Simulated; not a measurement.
# Ti4C3: further runs on a relaxed guess, part 4 of 4

Aim: for this structure of Ti4C3, compute bands, density of states and charges, tighten the relaxation, compute its phonons and repeat the electronic structure at other levels of theory.

DFT PBE, scalar-relativistic, plane waves, PAW.

### Step 10. The same geometry with LDA

File input.yaml:

```yaml
crystal:
  lattice:
    - [4.3103396498, 0.0, 0.0]
    - [0.0, 4.3103396498, 0.0]
    - [0.0, 0.0, 4.3103396498]
  atoms:
    - { symbol: Ti, position: [0.0, 0.0, 0.0] }
    - { symbol: Ti, position: [0.0, 0.5, 0.5] }
    - { symbol: Ti, position: [0.5, 0.0, 0.5] }
    - { symbol: Ti, position: [0.5, 0.5, 0.0] }
    - { symbol: C, position: [0.5, 0.0, 0.0] }
    - { symbol: C, position: [0.0, 0.5, 0.0] }
    - { symbol: C, position: [0.0, 0.0, 0.5] }
basis:
  ecutwfc: 420
kpoints:
  mp_grid: { grid: [10, 10, 10] }
  band_path:
    path:
      - [[0.0, 0.0, 0.0], [0.0, 0.5, 0.0], [0.5, 0.5, 0.0], [0.0, 0.0, 0.0], [0.5, 0.5, 0.5], [0.0, 0.5, 0.0]]
      - [[0.5, 0.5, 0.5], [0.5, 0.5, 0.0]]
    npoints: 14
hamiltonian:
  xc: lda
scf:
  occupations: { method: gaussian, width: 0.1 }
  n_extra_bands: 17
output:
  forces: true
  stress: true
  eigenvalues: true
  populations: true
  dos: { projected: true, de: 0.02, nscf_kmesh: { grid: [12, 12, 12] } }
  bader: true
  write_density: true
  write_potential: true
  elf: true
  volumetric_format: npy
```

Command:

```bash
dft run input.yaml --threads 1 --pin off --max-ram 2048MiB --backend cpu --events-out ev --progress --plain --runs-dir out
```

Output:

```text
Warning: RAYON_NUM_THREADS=1 ignored (pool sized by the plan → 1); use --threads N
scf.n_extra_bands = 17 over 30 filled bands (N_el = 60.0): the run solves 47 bands
Engine: dft, x86_64-unknown-linux-gnu
Pseudopotentials: kind: paw
Pseudopotential: Ti, paw, valence charge 12, recommended cutoff 420 eV (normal), Ti.paw
Pseudopotential: C, paw, valence charge 4, recommended cutoff 420 eV (normal), C.paw
Functional definition: SPW92
  exchange = slater_x
  correlation = pw_c
Crystal: 7 atoms, lattice volume = 80.082 Å³
Basis set: ecut = 420 eV, 1551 PW (Γ)
Bands: 47, of which v1, the nominal top of the filled ones, is band 30 counted from 1 (29 counted from 0)
Symmetry: 48 space group operations
Space group: Pm-3m (ITA 221), of the structure as read, at distance tolerance 4.3e-5 Å
k-points: 56 of 1000
Non-local potential: Ti, projectors of the file, l = 0: 3, l = 1: 2, l = 2: 3, l = 3: 1
Non-local potential: C, projectors of the file, l = 0: 2, l = 1: 2, l = 2: 1
PAW form: soft (Blöchl's): semilocal exchange-correlation on the pseudo side does not see the compensation charge
PAW frozen core: Ti, regenerated for the run's functional, and the local potential with it (the file was generated under x = pbe(κ = 0.804, μ = 0.2195149727645171), c = pbe(β = 0.06672455060314922))
PAW frozen core: C, regenerated for the run's functional, and the local potential with it (the file was generated under x = pbe(κ = 0.804, μ = 0.2195149727645171), c = pbe(β = 0.06672455060314922))
PAW one-centre angular grid: Ti, 590 points (default); XC on 64 Gauss nodes
PAW one-centre angular grid: C, 110 points (default); XC on 64 Gauss nodes
Initial density: superposition of atomic densities (neutral atoms: chi_scale 0, normalization atom), corrected by the library's trained network
Initial wavefunctions: pseudopotential atomic-orbital guess
Functional: x = slater, c = lda
SCF iter   1: F=—  HF=-10535.605806 eV  |F-HF|=—  |Δ(HF+E_count)|=         —  Δρ=1.12e-2  dr2=7.36e-2  ethr=1.77e-3  ⟨swp⟩=5.2  Hψ=9145  notcnv=0  defer=17
preconditioner: auto → Kerker (q_TF=auto, 2.600 Å⁻¹)  [metal: Δε(μ)=0.011 eV  Ē_g=7.345 eV  σ=0.100 eV  W_gap=0.06  n_scr=26 (ndim 8)  ℏωp=22.0 eV  f_vac=0.000  D(μ)=1.89/eV (n_scr^D=18)]
SCF iter   2: F=—  HF=-10535.593384 eV  |F-HF|=—  |Δ(HF+E_count)|=   1.24e-2  Δρ=6.61e-3  dr2=3.11e-2  ethr=1.23e-4  ⟨swp⟩=1.0  Hψ=3080  notcnv=0  defer=35
SCF iter   3: F=—  HF=-10535.585094 eV  |F-HF|=—  |Δ(HF+E_count)|=   8.29e-3  Δρ=8.66e-4  dr2=1.39e-3  ethr=5.18e-5  ⟨swp⟩=2.0  Hψ=2630  notcnv=0  defer=35
SCF iter   4: F=—  HF=-10535.584639 eV  |F-HF|=—  |Δ(HF+E_count)|=   4.55e-4  Δρ=2.01e-4  dr2=5.69e-5  ethr=2.32e-6  ⟨swp⟩=2.0  Hψ=2490  notcnv=0  defer=35
SCF iter   5: F=—  HF=-10535.584614 eV  |F-HF|=—  |Δ(HF+E_count)|=   2.47e-5  Δρ=5.92e-5  dr2=3.80e-6  ethr=9.48e-8  ⟨swp⟩=2.1  Hψ=2803  notcnv=0  defer=36
SCF iter   6: F=-10535.584613 eV  HF=-10535.584613 eV  |F-HF|=5.74e-9  |Δ(HF+E_count)|=   6.20e-7  Δρ=7.49e-6  dr2=2.55e-8  ethr=1.67e-10  ⟨swp⟩=10.0  Hψ=15270  notcnv=0
SCF 1 converged in 6 iterations: F = -10535.584613 eV  dr2 = 2.55e-8
NSCF: frozen V_eff on 86 k-points
NSCF: frozen V_eff on 84 k-points
SCF converged after 6 iterations
Free energy (F): -10535.584613 eV
Harris-Foulkes:  -10535.584613 eV  (|F-HF|=5.74e-9)
Internal energy: -10535.575003 eV  (E = F + TS)
E sigma→0 (E₀):  -10535.579808 eV
Entropy (-TS):   -0.009610 eV (-1.373 meV/atom)
Fermi energy:    13.851596 eV
--- Per-component energies (eV) ---
  E_band       = -522.619148
  E_kinetic    = 1356.155089
  E_local      = -3288.982691  (includes V_loc(G=0)·N_el)
  E_nonlocal   = 122.592870
  E_hartree    = 1329.794322
  E_xc         = -534.359576
  E_vxc        = -670.531859  (∫ρ·V_xc dr)
  E_paw        = -4265.916124  (= ΣΔE_a)
  E_vpaw       = -701.444552  (= ΣTr[D̂ρ^β])
  E_aug_tail   = 0.000517  (compensation charges beyond the density's cutoff)
  E_ewald      = -5256.351709
  E_core_change = 1.492299  (= ΣΔE_core)
  E_smearing   = -0.009610  (= −TS)
  E_closure    = 0.000000  (closes the sum)
  Σ components = -10535.584613   (vs F -10535.584613, Δ=0.00e0)
--- Forces (eV/Å), atoms counted from 1 ---
  atom   1  Ti    -0.00000000    -0.00000000     0.00000000
  atom   2  Ti     0.00000000     0.00000000     0.00000000
  atom   3  Ti     0.00000000    -0.00000000    -0.00000000
  atom   4  Ti     0.00000000    -0.00000000    -0.00000000
  atom   5  C      0.00000000    -0.00000000     0.00000000
  atom   6  C      0.00000000     0.00000000     0.00000000
  atom   7  C      0.00000000     0.00000000    -0.00000000
  max |Σ_I F_I| component: 1.11e-28 eV/Å
--- Stress (GPa, compression-positive) ---
      -11.406990       0.000000       0.000000
        0.000000     -11.406990      -0.000000
        0.000000      -0.000000     -11.406990
  P = ⅓ Tr σ = -11.4070 GPa (-114.070 kbar)
--- Band table (eV; the first three rows and the last of 56) ---
  k-point 0: bands = ["-42.3621", "-42.2741", "-42.2741", "-42.1505", "-19.1282", "-19.1282", "-19.1282", "-18.8641", "-18.8641", "-18.8641", "-18.8303", "-18.8303", "-18.8303", "-18.6471", "-18.6471", "-18.6471", "1.7655", "3.6547", "3.6547", "10.7951", "10.7951", "10.7951", "10.9829", "12.0565", "12.0565", "12.0565", "13.6421", "13.6421", "13.6421", "14.3628", "14.3628", "14.3628", "14.6827", "14.6827", "14.6827", "15.4970", "15.4970", "16.3730", "16.5812", "16.5812", "17.1134", "17.1134", "17.1134", "17.1973", "17.1973", "17.1973", "19.6941"]
  k-point 1: bands = ["-42.3599", "-42.2758", "-42.2741", "-42.1511", "-19.1216", "-19.1216", "-19.1182", "-18.8663", "-18.8663", "-18.8649", "-18.8317", "-18.8309", "-18.8309", "-18.6584", "-18.6511", "-18.6511", "1.8382", "3.6700", "3.7073", "10.5625", "10.7716", "10.7716", "11.1305", "11.9467", "11.9467", "12.1018", "13.2402", "13.7487", "13.7487", "13.8818", "14.1355", "14.1355", "14.2914", "15.0054", "15.0054", "15.5195", "15.9841", "16.4550", "16.7926", "16.8322", "17.0987", "17.0987", "17.1137", "17.1975", "17.2278", "17.2278", "19.6779"]
  k-point 2: bands = ["-42.3534", "-42.2808", "-42.2741", "-42.1526", "-19.1023", "-19.1023", "-19.0891", "-18.8793", "-18.8793", "-18.8668", "-18.8363", "-18.8261", "-18.8261", "-18.6899", "-18.6626", "-18.6626", "2.0465", "3.6961", "3.8516", "10.1713", "10.7103", "10.7103", "11.3363", "11.7228", "11.7228", "12.2353", "12.4378", "12.8120", "13.6717", "13.6717", "14.0905", "14.2181", "14.2181", "15.4766", "15.4766", "15.5838", "15.9805", "16.3995", "17.0547", "17.0547", "17.1146", "17.1981", "17.3085", "17.3085", "17.5017", "17.5559", "19.6237"]
  k-point 55: bands = ["-42.2995", "-42.2995", "-42.2995", "-42.1616", "-19.1885", "-19.1885", "-19.1885", "-19.1654", "-18.7842", "-18.7842", "-18.7335", "-18.7335", "-18.7335", "-18.6534", "-18.6534", "-18.6534", "4.9742", "4.9742", "4.9742", "7.7664", "8.3396", "8.3396", "8.3396", "10.6824", "10.6824", "10.6824", "10.7242", "10.7242", "13.8595", "13.8595", "13.8595", "14.0374", "16.5346", "16.5346", "16.5346", "16.5430", "16.5430", "16.7190", "16.7190", "16.7190", "17.7728", "18.4950", "18.4950", "18.4950", "21.9180", "21.9180", "21.9180"]
--- Löwdin populations: 7 sites ---
  site symbol       q [e]
     0     Ti     11.2430
     1     Ti     11.3401
     2     Ti     11.3401
     3     Ti     11.3401
     4      C      4.8008
     5      C      4.8008
     6      C      4.8008
  spilling = 0.005567 (of n_electrons = 60.000000)
--- Bader charges: 7 sites ---
  site symbol  charge [e]  shift [e]
     0     Ti      1.6213     0.0008
     1     Ti      1.2194     0.0005
     2     Ti      1.2194     0.0005
     3     Ti      1.2194     0.0005
     4      C     -1.7598     0.0008
     5      C     -1.7599     0.0008
     6      C     -1.7598     0.0008
  estimated error of the sums over rays = 8.2e-4 e
```

Wall time 44 s (1 thread of Intel Xeon 6975P-C (Granite Rapids), shared host); peak memory 0.49 GiB.

By site:

```csv
atom,Löwdin electrons,Bader charge (e),Bader volume (Å³)
Ti1,11.24,+1.62,8.1
Ti2,11.34,+1.22,11.4
Ti3,11.34,+1.22,11.4
Ti4,11.34,+1.22,11.4
C5,4.80,-1.76,12.6
C6,4.80,-1.76,12.6
C7,4.80,-1.76,12.6
```

The Löwdin counts miss 0.33 of the 60 electrons, which the atomic orbitals do not span, so they are no charges.

From bands.tsv, the levels nearest the Fermi level at the path's corners, in eV from the Fermi level:

```
point  band 27  band 28  band 29  band 30  band 31  band 32  band 33  band 34
    Γ    -0.21    -0.21    -0.21     0.51     0.51     0.51     0.83     0.83
    X    -1.70    -0.87    -0.68    -0.60    -0.60     0.99     0.99     1.37
    M    -2.83    -2.77    -0.83    -0.51     0.50     0.50     1.89     1.91
    Γ    -0.21    -0.21    -0.21     0.51     0.51     0.51     0.83     0.83
    R    -3.13    -3.13     0.01     0.01     0.01     0.19     2.68     2.68
    X    -1.70    -0.87    -0.68    -0.60    -0.60     0.99     0.99     1.37
    R    -3.13    -3.13     0.01     0.01     0.01     0.19     2.68     2.68
    M    -2.83    -2.77    -0.83    -0.51     0.50     0.50     1.89     1.91
```

States per cell in windows of 1 eV, from dos.tsv and pdos.tsv (zero at the Fermi level):

```csv
from,to,total,Ti 3d,C 2p
-8,-7,0.00,0.00,0.00
-7,-6,0.00,0.00,0.00
-6,-5,0.78,0.24,0.38
-5,-4,3.24,0.95,1.68
-4,-3,5.38,1.81,3.10
-3,-2,6.31,3.07,2.96
-2,-1,3.37,2.07,0.99
-1,0,2.91,2.18,0.46
0,1,4.71,3.96,0.57
1,2,4.11,3.59,0.40
2,3,9.07,8.22,0.59
3,4,7.67,6.00,1.41
4,5,2.72,1.69,0.76
```

The solved bands begin to run out at 5.4 eV, so nothing above is shown.

Below -8 eV lie 38 or so more states.

Density in a lattice plane of the grid's cell (edges 4.31 and 4.31 Å, at 0.000 of the third edge), which holds Ti and C.

Values in e/Å³, 12 rows by 12 columns:
```
 7.82  5.06  1.22  0.43  0.72  1.35  1.64  1.35  0.72  0.43  1.22  5.06
 2.16  1.22  0.39  0.27  0.42  0.72  0.91  0.72  0.42  0.27  0.39  1.22
 0.56  0.43  0.27  0.21  0.27  0.43  0.55  0.43  0.27  0.21  0.27  0.43
 0.92  0.72  0.42  0.27  0.38  1.20  2.13  1.20  0.38  0.27  0.42  0.72
 1.66  1.35  0.72  0.43  1.20  5.04  7.82  5.04  1.20  0.43  0.72  1.35
 1.68  1.64  0.91  0.55  2.13  7.82 10.13  7.82  2.13  0.55  0.91  1.64
 1.66  1.35  0.72  0.43  1.20  5.04  7.82  5.04  1.20  0.43  0.72  1.35
 0.92  0.72  0.42  0.27  0.38  1.20  2.13  1.20  0.38  0.27  0.42  0.72
 0.56  0.43  0.27  0.21  0.27  0.43  0.55  0.43  0.27  0.21  0.27  0.43
 2.16  1.22  0.39  0.27  0.42  0.72  0.91  0.72  0.42  0.27  0.39  1.22
 7.82  5.06  1.22  0.43  0.72  1.35  1.64  1.35  0.72  0.43  1.22  5.06
10.11  7.82  2.16  0.56  0.92  1.66  1.68  1.66  0.92  0.56  2.16  7.82
```
Columns run along the first of these edges and rows up along the second, over one cell in 12 and 12 even steps from the bottom left corner. Atoms in the plane (fractional): Ti at (0.00, 0.00), Ti at (0.50, 0.50), C at (0.50, 0.00), C at (0.00, 0.50).

ELF in the same plane.

Values, 12 rows by 12 columns:
```
0.44 0.61 0.37 0.30 0.76 0.69 0.44 0.69 0.76 0.30 0.37 0.61
0.53 0.37 0.13 0.25 0.63 0.75 0.75 0.75 0.63 0.25 0.13 0.37
0.33 0.30 0.25 0.22 0.24 0.28 0.31 0.28 0.24 0.22 0.25 0.30
0.76 0.76 0.63 0.24 0.11 0.34 0.50 0.34 0.11 0.24 0.63 0.76
0.45 0.69 0.75 0.28 0.34 0.60 0.43 0.60 0.34 0.28 0.75 0.69
0.01 0.44 0.75 0.31 0.50 0.43 0.00 0.43 0.50 0.31 0.75 0.44
0.45 0.69 0.75 0.28 0.34 0.60 0.43 0.60 0.34 0.28 0.75 0.69
0.76 0.76 0.63 0.24 0.11 0.34 0.50 0.34 0.11 0.24 0.63 0.76
0.33 0.30 0.25 0.22 0.24 0.28 0.31 0.28 0.24 0.22 0.25 0.30
0.53 0.37 0.13 0.25 0.63 0.75 0.75 0.75 0.63 0.25 0.13 0.37
0.44 0.61 0.37 0.30 0.76 0.69 0.44 0.69 0.76 0.30 0.37 0.61
0.00 0.44 0.53 0.33 0.76 0.45 0.01 0.45 0.76 0.33 0.53 0.44
```
Columns run along the first of these edges and rows up along the second, over one cell in 12 and 12 even steps from the bottom left corner. Atoms in the plane (fractional): Ti at (0.00, 0.00), Ti at (0.50, 0.50), C at (0.50, 0.00), C at (0.00, 0.50).

Both are smooth fields of the valence electrons: close to the nuclei they are not physical.

Outside the cores ELF peaks at 0.82 between the atoms, 2.2 Å from Ti; 0.80 in the shell around C, 0.7 Å from C.

### Step 11. Comparison of the levels of theory

```csv
level,gap (eV),pressure (GPa),CPU time,against the first
PBE,0.00,0.0,48 s,× 1
LDA,0.00,-11.4,44 s,× 0.92
```

All at the geometry relaxed with the first.

### Step 12. Results

This closing draws on all 4 parts.

| quantity | value |
| --- | --- |
| gap | none (metal) |
| states at the Fermi level | 0.96 per eV per cell |
| Bader charges | Ti +1.29 to +1.70, C -1.85 e |
| gap (LDA) | none (metal) |
| states at the Fermi level (LDA) | 0.96 per eV per cell |
| Bader charges (LDA) | Ti +1.22 to +1.62, C -1.76 e |

What this shows: Bands cross the Fermi level: a metal at this level of theory. Of the projected weight within 0.25 eV of the Fermi level, the largest part is Ti 3d (76 %). Bader charges reach 1.8 e, so charge transfer in this metal is strong. All levels find a metal. At this fixed cell LDA gives -11.4 GPa, so it would relax to a smaller volume.
